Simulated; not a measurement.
# The pair ClH₃Si···H₂Se: a pair, distance and turn

A grid of calculations on the pair ClH₃Si···H₂Se, to see where the energy is lowest and how it rises around there.

Method: RHF/def2-SVPD; program: unnamed code.

### Step 1. The starting structure

8 atoms, charge 0, spin multiplicity 1.

Atoms are counted from 1 here; the program's logs count them from 0.

Bond lengths: Si1–Cl2 2.106 Å, Si1–H3 1.496 Å, Si1–H4 1.500 Å, Si1–H5 1.497 Å, Se6–H7 1.487 Å, Se6–H8 1.484 Å. Angles: Cl2–Si1–H3 108.3°, Cl2–Si1–H4 106.5°, Cl2–Si1–H5 108.3°, H3–Si1–H4 110.9°, H3–Si1–H5 111.8°, H4–Si1–H5 110.8°, H7–Se6–H8 90.9°.

Coordinates:

```xyz
8

Si   -0.0488   -0.0829   -1.5636
Cl    1.5455    1.0923   -0.8487
H     0.0075   -1.4138   -0.8827
H     0.1591   -0.2285   -3.0420
H    -1.3296    0.6354   -1.2748
Se   -0.3198    0.5416    2.1571
H    -0.9554   -0.3102    3.1968
H     0.9415   -0.2341    2.2580
```

This geometry comes from a loose relaxation at PBE in a small basis, which is not shown.

### Step 2. The minimum at this level

File input.yaml:

```yaml
crystal:
  periodic: [false, false, false]
  atoms:
    - { symbol: Si, position_ang: [-0.048782, -0.082921, -1.563557] }
    - { symbol: Cl, position_ang: [1.54549, 1.092349, -0.848703] }
    - { symbol: H, position_ang: [0.007522, -1.413755, -0.882671] }
    - { symbol: H, position_ang: [0.159055, -0.22853, -3.042032] }
    - { symbol: H, position_ang: [-1.329648, 0.635438, -1.274775] }
    - { symbol: Se, position_ang: [-0.319762, 0.541578, 2.157073] }
    - { symbol: H, position_ang: [-0.955377, -0.310206, 3.196754] }
    - { symbol: H, position_ang: [0.941502, -0.234053, 2.258011] }
basis:
  gaussian: { orbitals: def2-SVPD }
hamiltonian:
  xc: hf
output:
  forces: true
relax:
  f_tol: 0.003
  max_steps: 120
```

Launch:

```bash
$ dft run input.yaml --threads 1 --pin off --max-ram 2560MiB --backend cpu --events-out ev --progress --plain --runs-dir out
```

Output:

```text
Warning: RAYON_NUM_THREADS=1 ignored (pool sized by the plan → 1); use --threads N
The last accepted step is kept in <dir> (removed where the run ends without a failure and the disk answers)
Engine: dft, aarch64-unknown-linux-gnu
Functional definition: HF
  exchange = exact_x
  correlation = 0
1330 factors; integrals over basis functions are off by at most 5.2e-4 eV
mean field evaluation 1: about -85733.6398 eV, gradient 1.7e1 eV
mean field evaluation 2: about -85733.6503 eV, gradient 1.7e1 eV
mean field evaluation 4: about -85734.9059 eV, gradient 1.9e0 eV
mean field evaluation 8: about -85734.9245 eV, gradient 1.3e-1 eV
mean field -85734.92465202 eV, -3150.7003677426 hartree, gradient 1.6e-5 eV, S^2 0.000000; 0 other end points of the search recorded, 0 dependent functions left out
the calculation of the forces begins
reference -85734.92465202 eV, -3150.7003677426 hartree; 35, 35 occupied and 97, 97 virtual orbitals, 1330 factors
relax step   1: F+E_penalty+E_count = -85734.92465202 eV  Δ(F+E_penalty+E_count) = +0.000e0 eV  max|allowed force component| = 9.182e-1 eV/Å  Δτ_max = 0.0000 Å  (34 SCF iters, accepted)
these checks for a lower state are left out or cut short: starts, cluster_reference, orbital_swaps, neighbouring_geometries, increment
1330 factors; integrals over basis functions are off by at most 4.7e-4 eV
mean field evaluation 16: about -85735.0013 eV, gradient 1.2e-4 eV
mean field -85735.00134489 eV, -3150.7031861537 hartree, gradient 1.0e-5 eV, S^2 0.000000; 0 other end points of the search recorded, 0 dependent functions left out
the calculation of the forces begins
reference -85735.00134489 eV, -3150.7031861537 hartree; 35, 35 occupied and 97, 97 virtual orbitals, 1330 factors
relax step   2: F+E_penalty+E_count = -85735.00134489 eV  Δ(F+E_penalty+E_count) = -7.669e-2 eV  max|allowed force component| = 1.813e-1 eV/Å  Δτ_max = 0.1943 Å  (31 SCF iters, accepted)
these checks for a lower state are left out or cut short: starts, cluster_reference, orbital_swaps, neighbouring_geometries, increment
1330 factors; integrals over basis functions are off by at most 4.8e-4 eV
mean field -85735.01579087 eV, -3150.7037170336 hartree, gradient 2.4e-5 eV, S^2 0.000000; 0 other end points of the search recorded, 0 dependent functions left out
the calculation of the forces begins
reference -85735.01579087 eV, -3150.7037170336 hartree; 35, 35 occupied and 97, 97 virtual orbitals, 1330 factors
relax step   3: F+E_penalty+E_count = -85735.01579087 eV  Δ(F+E_penalty+E_count) = -1.445e-2 eV  max|allowed force component| = 6.636e-2 eV/Å  Δτ_max = 0.1300 Å  (31 SCF iters, accepted)
these checks for a lower state are left out or cut short: starts, cluster_reference, orbital_swaps, neighbouring_geometries, increment
1330 factors; integrals over basis functions are off by at most 4.7e-4 eV
mean field evaluation 32: about -85735.0181 eV, gradient 2.4e-5 eV
mean field -85735.01807178 eV, -3150.7038008556 hartree, gradient 2.5e-5 eV, S^2 0.000000; 0 other end points of the search recorded, 0 dependent functions left out
the calculation of the forces begins
reference -85735.01807178 eV, -3150.7038008556 hartree; 35, 35 occupied and 97, 97 virtual orbitals, 1330 factors
relax step   4: F+E_penalty+E_count = -85735.01807178 eV  Δ(F+E_penalty+E_count) = -2.281e-3 eV  max|allowed force component| = 1.444e-2 eV/Å  Δτ_max = 0.0594 Å  (32 SCF iters, accepted)
these checks for a lower state are left out or cut short: starts, cluster_reference, orbital_swaps, neighbouring_geometries, increment
1330 factors; integrals over basis functions are off by at most 4.7e-4 eV
mean field -85735.01880370 eV, -3150.7038277530 hartree, gradient 2.4e-5 eV, S^2 0.000000; 0 other end points of the search recorded, 0 dependent functions left out
the calculation of the forces begins
reference -85735.01880370 eV, -3150.7038277530 hartree; 35, 35 occupied and 97, 97 virtual orbitals, 1330 factors
relax step   5: F+E_penalty+E_count = -85735.01880370 eV  Δ(F+E_penalty+E_count) = -7.319e-4 eV  max|allowed force component| = 1.703e-2 eV/Å  Δτ_max = 0.0484 Å  (32 SCF iters, accepted)
these checks for a lower state are left out or cut short: starts, cluster_reference, orbital_swaps, neighbouring_geometries, increment
1330 factors; integrals over basis functions are off by at most 4.7e-4 eV
mean field -85735.01903670 eV, -3150.7038363157 hartree, gradient 2.4e-5 eV, S^2 0.000000; 0 other end points of the search recorded, 0 dependent functions left out
the calculation of the forces begins
reference -85735.01903670 eV, -3150.7038363157 hartree; 35, 35 occupied and 97, 97 virtual orbitals, 1330 factors
relax step   6: F+E_penalty+E_count = -85735.01903670 eV  Δ(F+E_penalty+E_count) = -2.330e-4 eV  max|allowed force component| = 9.921e-3 eV/Å  Δτ_max = 0.0339 Å  (32 SCF iters, accepted)
these checks for a lower state are left out or cut short: starts, cluster_reference, orbital_swaps, neighbouring_geometries, increment
1330 factors; integrals over basis functions are off by at most 4.7e-4 eV
mean field -85735.01909192 eV, -3150.7038383450 hartree, gradient 2.0e-5 eV, S^2 0.000000; 0 other end points of the search recorded, 0 dependent functions left out
the calculation of the forces begins
reference -85735.01909192 eV, -3150.7038383450 hartree; 35, 35 occupied and 97, 97 virtual orbitals, 1330 factors
relax step   7: F+E_penalty+E_count = -85735.01909192 eV  Δ(F+E_penalty+E_count) = -5.522e-5 eV  max|allowed force component| = 7.057e-3 eV/Å  Δτ_max = 0.0134 Å  (25 SCF iters, accepted)
these checks for a lower state are left out or cut short: starts, cluster_reference, orbital_swaps, neighbouring_geometries, increment
1330 factors; integrals over basis functions are off by at most 4.8e-4 eV
mean field -85735.01923632 eV, -3150.7038436516 hartree, gradient 2.4e-5 eV, S^2 0.000000; 0 other end points of the search recorded, 0 dependent functions left out
the calculation of the forces begins
reference -85735.01923632 eV, -3150.7038436516 hartree; 35, 35 occupied and 97, 97 virtual orbitals, 1330 factors
relax step   8: F+E_penalty+E_count = -85735.01923632 eV  Δ(F+E_penalty+E_count) = -1.444e-4 eV  max|allowed force component| = 6.054e-3 eV/Å  Δτ_max = 0.0187 Å  (32 SCF iters, accepted)
these checks for a lower state are left out or cut short: starts, cluster_reference, orbital_swaps, neighbouring_geometries, increment
1330 factors; integrals over basis functions are off by at most 4.8e-4 eV
mean field evaluation 64: about -85735.0195 eV, gradient 8.9e-5 eV
mean field -85735.01954083 eV, -3150.7038548419 hartree, gradient 1.1e-5 eV, S^2 0.000000; 0 other end points of the search recorded, 0 dependent functions left out
the calculation of the forces begins
reference -85735.01954083 eV, -3150.7038548419 hartree; 35, 35 occupied and 97, 97 virtual orbitals, 1330 factors
relax step   9: F+E_penalty+E_count = -85735.01954083 eV  Δ(F+E_penalty+E_count) = -3.045e-4 eV  max|allowed force component| = 6.277e-2 eV/Å  Δτ_max = 0.0567 Å  (32 SCF iters, accepted)
these checks for a lower state are left out or cut short: starts, cluster_reference, orbital_swaps, neighbouring_geometries, increment
1330 factors; integrals over basis functions are off by at most 4.8e-4 eV
mean field -85735.01976286 eV, -3150.7038630015 hartree, gradient 2.4e-5 eV, S^2 0.000000; 0 other end points of the search recorded, 0 dependent functions left out
the calculation of the forces begins
reference -85735.01976286 eV, -3150.7038630015 hartree; 35, 35 occupied and 97, 97 virtual orbitals, 1330 factors
relax step  10: F+E_penalty+E_count = -85735.01976286 eV  Δ(F+E_penalty+E_count) = -2.220e-4 eV  max|allowed force component| = 5.763e-2 eV/Å  Δτ_max = 0.0220 Å  (32 SCF iters, accepted)
these checks for a lower state are left out or cut short: starts, cluster_reference, orbital_swaps, neighbouring_geometries, increment
1330 factors; integrals over basis functions are off by at most 4.8e-4 eV
mean field -85735.02032223 eV, -3150.7038835581 hartree, gradient 2.5e-5 eV, S^2 0.000000; 0 other end points of the search recorded, 0 dependent functions left out
the calculation of the forces begins
reference -85735.02032223 eV, -3150.7038835581 hartree; 35, 35 occupied and 97, 97 virtual orbitals, 1330 factors
relax step  11: F+E_penalty+E_count = -85735.02032223 eV  Δ(F+E_penalty+E_count) = -5.594e-4 eV  max|allowed force component| = 3.278e-3 eV/Å  Δτ_max = 0.0361 Å  (31 SCF iters, accepted)
these checks for a lower state are left out or cut short: starts, cluster_reference, orbital_swaps, neighbouring_geometries, increment
1330 factors; integrals over basis functions are off by at most 4.8e-4 eV
mean field -85735.02060837 eV, -3150.7038940735 hartree, gradient 1.1e-5 eV, S^2 0.000000; 0 other end points of the search recorded, 0 dependent functions left out
the calculation of the forces begins
reference -85735.02060837 eV, -3150.7038940735 hartree; 35, 35 occupied and 97, 97 virtual orbitals, 1330 factors
relax step  12: F+E_penalty+E_count = -85735.02060837 eV  Δ(F+E_penalty+E_count) = -2.861e-4 eV  max|allowed force component| = 3.059e-2 eV/Å  Δτ_max = 0.0607 Å  (32 SCF iters, accepted)
these checks for a lower state are left out or cut short: starts, cluster_reference, orbital_swaps, neighbouring_geometries, increment
1330 factors; integrals over basis functions are off by at most 4.7e-4 eV
mean field -85735.02068662 eV, -3150.7038969491 hartree, gradient 2.4e-5 eV, S^2 0.000000; 0 other end points of the search recorded, 0 dependent functions left out
the calculation of the forces begins
reference -85735.02068662 eV, -3150.7038969491 hartree; 35, 35 occupied and 97, 97 virtual orbitals, 1330 factors
relax step  13: F+E_penalty+E_count = -85735.02068662 eV  Δ(F+E_penalty+E_count) = -7.825e-5 eV  max|allowed force component| = 2.884e-2 eV/Å  Δτ_max = 0.0313 Å  (31 SCF iters, accepted)
these checks for a lower state are left out or cut short: starts, cluster_reference, orbital_swaps, neighbouring_geometries, increment
1330 factors; integrals over basis functions are off by at most 4.7e-4 eV
mean field evaluation 96: about -85735.0054 eV, gradient 1.4e0 eV
mean field -85735.02075479 eV, -3150.7038994544 hartree, gradient 2.4e-5 eV, S^2 0.000000; 0 other end points of the search recorded, 0 dependent functions left out
the calculation of the forces begins
reference -85735.02075479 eV, -3150.7038994544 hartree; 35, 35 occupied and 97, 97 virtual orbitals, 1330 factors
relax step  14: F+E_penalty+E_count = -85735.02075479 eV  Δ(F+E_penalty+E_count) = -6.817e-5 eV  max|allowed force component| = 1.906e-2 eV/Å  Δτ_max = 0.0177 Å  (32 SCF iters, accepted)
these checks for a lower state are left out or cut short: starts, cluster_reference, orbital_swaps, neighbouring_geometries, increment
1330 factors; integrals over basis functions are off by at most 4.7e-4 eV
mean field -85735.02081593 eV, -3150.7039017009 hartree, gradient 2.4e-5 eV, S^2 0.000000; 0 other end points of the search recorded, 0 dependent functions left out
the calculation of the forces begins
reference -85735.02081593 eV, -3150.7039017009 hartree; 35, 35 occupied and 97, 97 virtual orbitals, 1330 factors
relax step  15: F+E_penalty+E_count = -85735.02081593 eV  Δ(F+E_penalty+E_count) = -6.113e-5 eV  max|allowed force component| = 1.096e-2 eV/Å  Δτ_max = 0.0259 Å  (32 SCF iters, accepted)
these checks for a lower state are left out or cut short: starts, cluster_reference, orbital_swaps, neighbouring_geometries, increment
1330 factors; integrals over basis functions are off by at most 4.7e-4 eV
mean field -85735.02083241 eV, -3150.7039023069 hartree, gradient 1.0e-5 eV, S^2 0.000000; 0 other end points of the search recorded, 0 dependent functions left out
the calculation of the forces begins
reference -85735.02083241 eV, -3150.7039023069 hartree; 35, 35 occupied and 97, 97 virtual orbitals, 1330 factors
relax step  16: F+E_penalty+E_count = -85735.02083241 eV  Δ(F+E_penalty+E_count) = -1.649e-5 eV  max|allowed force component| = 5.461e-3 eV/Å  Δτ_max = 0.0067 Å  (26 SCF iters, accepted)
these checks for a lower state are left out or cut short: starts, cluster_reference, orbital_swaps, neighbouring_geometries, increment
1330 factors; integrals over basis functions are off by at most 4.7e-4 eV
mean field -85735.02083706 eV, -3150.7039024775 hartree, gradient 1.1e-5 eV, S^2 0.000000; 0 other end points of the search recorded, 0 dependent functions left out
the calculation of the forces begins
reference -85735.02083706 eV, -3150.7039024775 hartree; 35, 35 occupied and 97, 97 virtual orbitals, 1330 factors
relax step  17: F+E_penalty+E_count = -85735.02083706 eV  Δ(F+E_penalty+E_count) = -4.643e-6 eV  max|allowed force component| = 2.024e-3 eV/Å  Δτ_max = 0.0054 Å  (26 SCF iters, accepted)
these checks for a lower state are left out or cut short: starts, cluster_reference, orbital_swaps, neighbouring_geometries, increment
1330 factors; integrals over basis functions are off by at most 4.7e-4 eV
mean field -85735.02083899 eV, -3150.7039025485 hartree, gradient 1.6e-5 eV, S^2 0.000000; 0 other end points of the search recorded, 0 dependent functions left out
the calculation of the forces begins
reference -85735.02083899 eV, -3150.7039025485 hartree; 35, 35 occupied and 97, 97 virtual orbitals, 1330 factors
relax step  18: F+E_penalty+E_count = -85735.02083899 eV  Δ(F+E_penalty+E_count) = -1.932e-6 eV  max|allowed force component| = 2.079e-3 eV/Å  Δτ_max = 0.0064 Å  (26 SCF iters, accepted)
1330 factors; integrals over basis functions are off by at most 4.7e-4 eV
mean field evaluation 128: about -85735.0074 eV, gradient 2.0e-1 eV
mean field -85735.02083899 eV, -3150.7039025485 hartree, gradient 1.6e-5 eV, S^2 0.000000; 1 other end points of the search recorded, 0 dependent functions left out
the calculation of the forces begins
reference -85735.02083899 eV, -3150.7039025485 hartree; 35, 35 occupied and 97, 97 virtual orbitals, 1330 factors
Total energy: -85735.02083899 eV, -3150.7039025485 hartree
Atom 0 at    -0.029042    -0.096287    -1.827060 Å, force     0.001299     0.001811    -0.001108 eV/Å
Atom 1 at     1.613520     0.932268    -1.031027 Å, force    -0.000220    -0.000555     0.000676 eV/Å
Atom 2 at    -0.064952    -1.434396    -1.213667 Å, force     0.000161    -0.000407     0.000704 eV/Å
Atom 3 at     0.174534    -0.187841    -3.284102 Å, force    -0.000748    -0.000717    -0.000355 eV/Å
Atom 4 at    -1.242148     0.675592    -1.510311 Å, force    -0.000473    -0.000142     0.000274 eV/Å
Atom 5 at    -0.497998     0.491202     2.617870 Å, force     0.002079    -0.000204    -0.000276 eV/Å
Atom 6 at    -0.841704    -0.434750     3.686141 Å, force    -0.000137    -0.000470     0.000085 eV/Å
Atom 7 at     0.887790     0.054113     2.562257 Å, force    -0.001961     0.000683    -0.000000 eV/Å
Dipole moment:    -0.210199    -0.306386    -0.048407 e Å
```

Run time: 83 s. Hardware: 1 thread of Arm Neoverse V1, shared host; peak memory 0.31 GiB.

Along the way:

| step | energy from step 1 (eV) | largest force component (eV/Å) |
| --- | --- | --- |
| 1 | 0.0000 | 0.9182 |
| 2 | -0.0767 | 0.1813 |
| 3 | -0.0911 | 0.0664 |
| 4 | -0.0934 | 0.0144 |
| 5 | -0.0942 | 0.0170 |
| 6 | -0.0944 | 0.0099 |
| 7 | -0.0944 | 0.0071 |
| 8 | -0.0946 | 0.0061 |
| 9 | -0.0949 | 0.0628 |
| 10 | -0.0951 | 0.0576 |
| 11 | -0.0957 | 0.0033 |
| 12 | -0.0960 | 0.0306 |
| 13 | -0.0960 | 0.0288 |
| 14 | -0.0961 | 0.0191 |
| 15 | -0.0962 | 0.0110 |
| 16 | -0.0962 | 0.0055 |
| 17 | -0.0962 | 0.0020 |
| 18 | -0.0962 | 0.0021 |

Close pairs (by a distance rule), those that changed most:

| bond | before (Å) | after (Å) | change (Å) |
| --- | --- | --- | --- |
| Se6–H7 | 1.487 | 1.455 | -0.032 |
| Se6–H8 | 1.484 | 1.454 | -0.030 |
| Si1–H4 | 1.500 | 1.474 | -0.026 |
| Si1–H5 | 1.497 | 1.472 | -0.024 |
| Si1–H3 | 1.496 | 1.472 | -0.024 |
| Si1–Cl2 | 2.106 | 2.095 | -0.011 |

### Step 3. The part SiH₃Cl alone, at the geometry typed

File input.yaml:

```yaml
crystal:
  periodic: [false, false, false]
  atoms:
    - { symbol: Si, position_ang: [-0.029042, -0.096287, -1.82706] }
    - { symbol: Cl, position_ang: [1.61352, 0.932268, -1.031027] }
    - { symbol: H, position_ang: [-0.064952, -1.434396, -1.213667] }
    - { symbol: H, position_ang: [0.174534, -0.187841, -3.284102] }
    - { symbol: H, position_ang: [-1.242148, 0.675592, -1.510311] }
basis:
  gaussian: { orbitals: def2-SVPD }
hamiltonian:
  xc: hf
output:
  forces: true
```

Launch:

```bash
$ dft run input.yaml --threads 1 --pin off --max-ram 2560MiB --backend cpu --events-out ev --progress --plain --runs-dir out
```

Output:

```text
Warning: RAYON_NUM_THREADS=1 ignored (pool sized by the plan → 1); use --threads N
[... 4 set-up lines as earlier in the session ...]
712 factors; integrals over basis functions are off by at most 9.8e-4 eV
mean field evaluation 1: about -20407.5631 eV, gradient 1.4e1 eV
mean field evaluation 2: about -20407.5699 eV, gradient 1.4e1 eV
mean field evaluation 4: about -20408.3543 eV, gradient 1.4e0 eV
mean field evaluation 8: about -20408.3639 eV, gradient 8.1e-4 eV
mean field -20408.36392675 eV, -749.9935410221 hartree, gradient 1.6e-5 eV, S^2 0.000000; 0 other end points of the search recorded, 0 dependent functions left out
the calculation of the forces begins
reference -20408.36392675 eV, -749.9935410221 hartree; 17, 17 occupied and 58, 58 virtual orbitals, 712 factors
Total energy: -20408.36392675 eV, -749.9935410221 hartree
Atom 0 at    -0.029042    -0.096287    -1.827060 Å, force     0.121060     0.059885    -0.036138 eV/Å
Atom 1 at     1.613520     0.932268    -1.031027 Å, force    -0.057974    -0.033297    -0.005466 eV/Å
Atom 2 at    -0.064952    -1.434396    -1.213667 Å, force    -0.017630    -0.009524     0.017654 eV/Å
Atom 3 at     0.174534    -0.187841    -3.284102 Å, force    -0.024059    -0.011789     0.007046 eV/Å
Atom 4 at    -1.242148     0.675592    -1.510311 Å, force    -0.021397    -0.005275     0.016905 eV/Å
Dipole moment:    -0.302819    -0.188899    -0.142134 e Å
```

It took 0.65 s on 1 thread of Arm Neoverse V1, shared host; peak memory 0.1 GiB.

### Step 4. Reference: H₂Se by itself, as typed

File input.yaml:

```yaml
crystal:
  periodic: [false, false, false]
  atoms:
    - { symbol: Se, position_ang: [-0.497998, 0.491202, 2.61787] }
    - { symbol: H, position_ang: [-0.841704, -0.43475, 3.686141] }
    - { symbol: H, position_ang: [0.88779, 0.054113, 2.562257] }
basis:
  gaussian: { orbitals: def2-SVPD }
hamiltonian:
  xc: hf
output:
  forces: true
```

Launch:

```bash
$ dft run input.yaml --threads 1 --pin off --max-ram 2560MiB --backend cpu --events-out ev --progress --plain --runs-dir out
```

Output:

```text
Warning: RAYON_NUM_THREADS=1 ignored (pool sized by the plan → 1); use --threads N
[... 4 set-up lines as earlier in the session ...]
549 factors; integrals over basis functions are off by at most 1.1e-3 eV
mean field evaluation 1: about -65326.1321 eV, gradient 9.7e0 eV
mean field evaluation 2: about -65326.1440 eV, gradient 9.8e0 eV
mean field evaluation 4: about -65326.6160 eV, gradient 1.3e0 eV
mean field evaluation 8: about -65326.6251 eV, gradient 4.6e-5 eV
mean field -65326.62514767 eV, -2400.7091942001 hartree, gradient 8.6e-6 eV, S^2 0.000000; 0 other end points of the search recorded, 0 dependent functions left out
the calculation of the forces begins
reference -65326.62514767 eV, -2400.7091942001 hartree; 18, 18 occupied and 39, 39 virtual orbitals, 549 factors
Total energy: -65326.62514767 eV, -2400.7091942001 hartree
Atom 0 at    -0.497998     0.491202     2.617870 Å, force    -0.022763     0.012200    -0.004205 eV/Å
Atom 1 at    -0.841704    -0.434750     3.686141 Å, force     0.013996    -0.000067    -0.004994 eV/Å
Atom 2 at     0.887790     0.054113     2.562257 Å, force     0.008767    -0.012133     0.009198 eV/Å
Dipole moment:     0.092283    -0.120566     0.089535 e Å
```

Wall time 0.51 s (1 thread of Arm Neoverse V1, shared host); peak memory 0.083 GiB.

### Step 5. Setting up the map

- distance Cl2···Se6: 11 values from 3.561 to 6.161 Å
- turn of Se6, H7, H8 about its own atom Se6: 10 values from −180 to 144 °, periodic

Nothing else is relaxed (both partners rigid). Energies count from the two partners far apart, frozen as in the relaxed pair, each in its own basis (no counterpoise correction). Points are written as (first, second).

Of the runs on the grid, 3 are shown in the steps below; the others differ only in the two coordinates.

[end of part 1 of 2]
